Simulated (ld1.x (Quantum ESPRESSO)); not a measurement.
# Ge: generating and testing a TM potential

Aim: build the potential from the settings below, then test how well it stands in for the atom: other configurations, scattering, ghost states and the plane-wave cutoff that it needs.

Program: ld1.x (Quantum ESPRESSO) 7.5. Reference atom: PBE, scalar-relativistic, spherical and spin-unpolarised. All values are calculated.

## (1) Settings

The settings as typed:

```
element                 : germanium (Ge, Z = 32)
type                    : norm-conserving Troullier–Martins (Kleinman–Bylander form)
frozen core             : [Ar]
valence charge          : 14
reference configuration : 3d10 4s2 4p2
partial waves           : 4s (bound): rc 1.65 bohr; 4p (bound): rc 1.55 bohr; 4f channel at 0.45 Ry: rc 1.80 bohr; 3d (bound): rc 1.25 bohr
local potential         : the d channel
core correction         : Bessel-smoothed model core inside 1.20 bohr
```

The outer shells as boxes (Hund's rule for the drawing; the calculation is spin-unpolarised):

```
[Ar] core
3d [↑↓][↑↓][↑↓][↑↓][↑↓]
4s [↑↓]
4p [↑ ][↑ ][  ]
```

An earlier all-electron run gives the scale for the radii.

All-electron outer shells of the reference configuration (PBE, scalar-relativistic, ld1.x):

```
shell  level (eV)  outermost node (bohr)  outermost maximum (bohr)
   3s     -168.49                   0.26                      0.54
   3p     -115.62                   0.23                      0.54
   3d      -29.31                      –                      0.50
   4s      -11.73                   0.77                      1.75
   4p       -3.90                   0.82                      2.22
```

## (2) The generation run

The input, Ge.in:

```
 &input
   title='Ge', zed=32., rel=1, dft='PBE', iswitch=3,
   config='[Ar] 3d10 4s2 4p2 4f-2',
   nld=4, rlderiv=1.95, eminld=-4.0, emaxld=5.0, deld=0.02
 /
 &inputp
   pseudotype=2, tm=.true., lloc=2,
   nlcc=.true., new_core_ps=.true., rcore=1.20,
   file_pseudopw='Ge.UPF', file_wfcaegen='ae.wfc', file_wfcncgen='nc.wfc', file_beta='beta', file_chi='chi'
 /
4
4S  1  0   2.00   0.00  1.65  1.65  0.0
4P  2  1   2.00   0.00  1.55  1.55  0.0
4F  4  3  -2.00   0.45  1.80  1.80  0.0
3D  3  2  10.00   0.00  1.25  1.25  0.0
 &test
   configts(1)='3d10 4s2 4p2'
 /
```

Launch:

```sh
$ ld1.x < Ge.in > Ge.out
```

The output, Ge.out (without the banner and most projector matrices):

```text
     Program LD1 v.7.5
     --------------------------- All-electron run ----------------------------

     Ge
     scalar relativistic calculation

     atomic number is 32.00
     dft =PBE   lsd =0 sic =0 latt =0  beta=0.20 tr2=1.0E-14
     Exchange-correlation= PBE
                           (   1   4   3   4   0   0   0)
     mesh =1207 r(mesh) = 100.41023 a.u. xmin = -7.00 dx = 0.01250
     1 Ry =  13.60569312 eV, c = 137.03599908

     n l     nl                  e(Ry)          e(Ha)          e(eV)
     1 0     1S 1( 2.00)      -805.6314      -402.8157    -10961.1741
     2 0     2S 1( 2.00)      -100.8250       -50.4125     -1371.7939
     2 1     2P 1( 6.00)       -88.1036       -44.0518     -1198.7111
     3 0     3S 1( 2.00)       -12.3839        -6.1919      -168.4909
     3 1     3P 1( 6.00)        -8.4979        -4.2490      -115.6205
     3 2     3D 1(10.00)        -2.1543        -1.0772       -29.3109
     4 0     4S 1( 2.00)        -0.8622        -0.4311       -11.7311
     4 1     4P 1( 2.00)        -0.2863        -0.1431        -3.8953

     final scf error:  3.0E-15 reached in  36 iterations

     Etot =   -4197.669992 Ry,   -2098.834996 Ha,  -57112.209742 eV

     Ekin =    4273.695468 Ry,    2136.847734 Ha,   58146.589038 eV
     Encl =  -10116.689522 Ry,   -5058.344761 Ha, -137644.573051 eV
     Eh   =    1804.321722 Ry,     902.160861 Ha,   24549.047641 eV
     Exc  =    -158.997660 Ry,     -79.498830 Ha,   -2163.273369 eV

     normalization and overlap integrals

     s(1S/1S) =  1.000000  <r> =   0.0470  <r2> =    0.0030  r(max) =   0.0309
     s(2S/2S) =  1.000000  <r> =   0.2100  <r2> =    0.0520  r(max) =   0.1754
     s(2P/2P) =  1.000000  <r> =   0.1837  <r2> =    0.0414  r(max) =   0.1418
     s(3S/3S) =  1.000000  <r> =   0.6242  <r2> =    0.4495  r(max) =   0.5402
     s(3P/3P) =  1.000000  <r> =   0.6470  <r2> =    0.4929  r(max) =   0.5402
     s(3D/3D) =  1.000000  <r> =   0.7365  <r2> =    0.6969  r(max) =   0.5012
     s(4S/4S) =  1.000000  <r> =   2.1162  <r2> =    5.1841  r(max) =   1.7494
     s(4P/4P) =  1.000000  <r> =   2.8993  <r2> =   10.0650  r(max) =   2.2184

     ------------------------ End of All-electron run ------------------------

     --------------------- Generating NC pseudopotential ---------------------

      Generating local pot.: lloc=2, matching radius rcloc =   1.2500

      Computing core charge for nlcc:

       r > 1.20 : true rho core
      Core charge pseudized with two Bessel functions
      Integrated core pseudo-charge :   5.47

      Wfc   4S  rcut= 1.664  Using Troullier-Martins method

      Wfc   4P  rcut= 1.544  Using Troullier-Martins method

      Wfc   4F  rcut= 1.794  Using Troullier-Martins method

     ------------------- End of pseudopotential generation -------------------

     [... the all-electron block is printed once more ...]


     Computing logarithmic derivative in   1.94553
     Computing logarithmic derivative in   1.94553
     Computing the partial wave expansion
     R is outside the sphere for l=    0 j= 0.00
     R is outside the sphere for l=    1 j= 0.00
       no projector for channel:   2
     R is outside the sphere for l=    3 j= 0.00

     ---------------------- Testing the pseudopotential ----------------------

     Ge
     scalar relativistic calculation

     atomic number is 32.00   valence charge is 14.00
     dft =PBE   lsd =0 sic =0 latt =0  beta=0.20 tr2=1.0E-14
     mesh =1207 r(mesh) = 100.41023 xmin = -7.00 dx = 0.01250

     n l     nl             e AE (Ry)        e PS (Ry)    De AE-PS (Ry)
     3 2     3D   1(10.00)       -2.15431       -2.15432        0.00001
     1 0     4S   1( 2.00)       -0.86222       -0.86223        0.00000
     2 1     4P   1( 2.00)       -0.28630       -0.28629       -0.00001

     eps = 4.4E-15  iter = 21

     Etot =   -4197.669992 Ry,   -2098.834996 Ha,  -57112.209742 eV
     Etotps =  -191.158145 Ry,     -95.579072 Ha,   -2600.839053 eV

     Ekin =     219.283283 Ry,     109.641642 Ha,    2983.501058 eV
     Encl =    -536.344271 Ry,    -268.172135 Ha,   -7297.335557 eV
     Ehrt =     161.819611 Ry,      80.909806 Ha,    2201.667973 eV
     Ecxc =     -38.313793 Ry,     -19.156896 Ha,    -521.285707 eV
     (Ecc =      -9.783909 Ry,      -4.891954 Ha,    -133.116863 eV)
     Epseu=       2.397025 Ry,       1.198512 Ha,      32.613180 eV

     ---------------------- End of pseudopotential test ----------------------
```

Wall time 1.8 s (1 thread of Neoverse-V1, shared host). (Generation and the later configuration tests together.)

All-electron and pseudo partial waves u(r) = r·R(r), from the program's wave files:

| r (bohr) | 3d AE | 3d PS |
| --- | --- | --- |
| 0.090 | 0.1327 | 0.0214 |
| 0.180 | 0.4897 | 0.1538 |
| 0.270 | 0.8267 | 0.4321 |
| 0.360 | 1.0427 | 0.7885 |
| 0.450 | 1.1391 | 1.0982 |
| 0.540 | 1.1472 | 1.2647 |
| 0.630 | 1.1008 | 1.2723 |
| 0.720 | 1.0255 | 1.1715 |
| 0.810 | 0.9374 | 1.0282 |
| 0.900 | 0.8462 | 0.8885 |
| 0.990 | 0.7575 | 0.7711 |
| 1.080 | 0.6740 | 0.6764 |
| 1.170 | 0.5972 | 0.5973 |
| 1.260 | 0.5276 | 0.5276 |
| 1.350 | 0.4652 | 0.4652 |
| 1.440 | 0.4095 | 0.4095 |
| 1.530 | 0.3601 | 0.3601 |
| 1.620 | 0.3164 | 0.3164 |
| 1.710 | 0.2778 | 0.2778 |
| 1.800 | 0.2439 | 0.2439 |
| 1.890 | 0.2140 | 0.2140 |
| 1.980 | 0.1877 | 0.1877 |
| 2.070 | 0.1646 | 0.1646 |
| 2.160 | 0.1443 | 0.1443 |
| 2.250 | 0.1264 | 0.1264 |
| 2.340 | 0.1108 | 0.1108 |

[end of part 1 of 2]
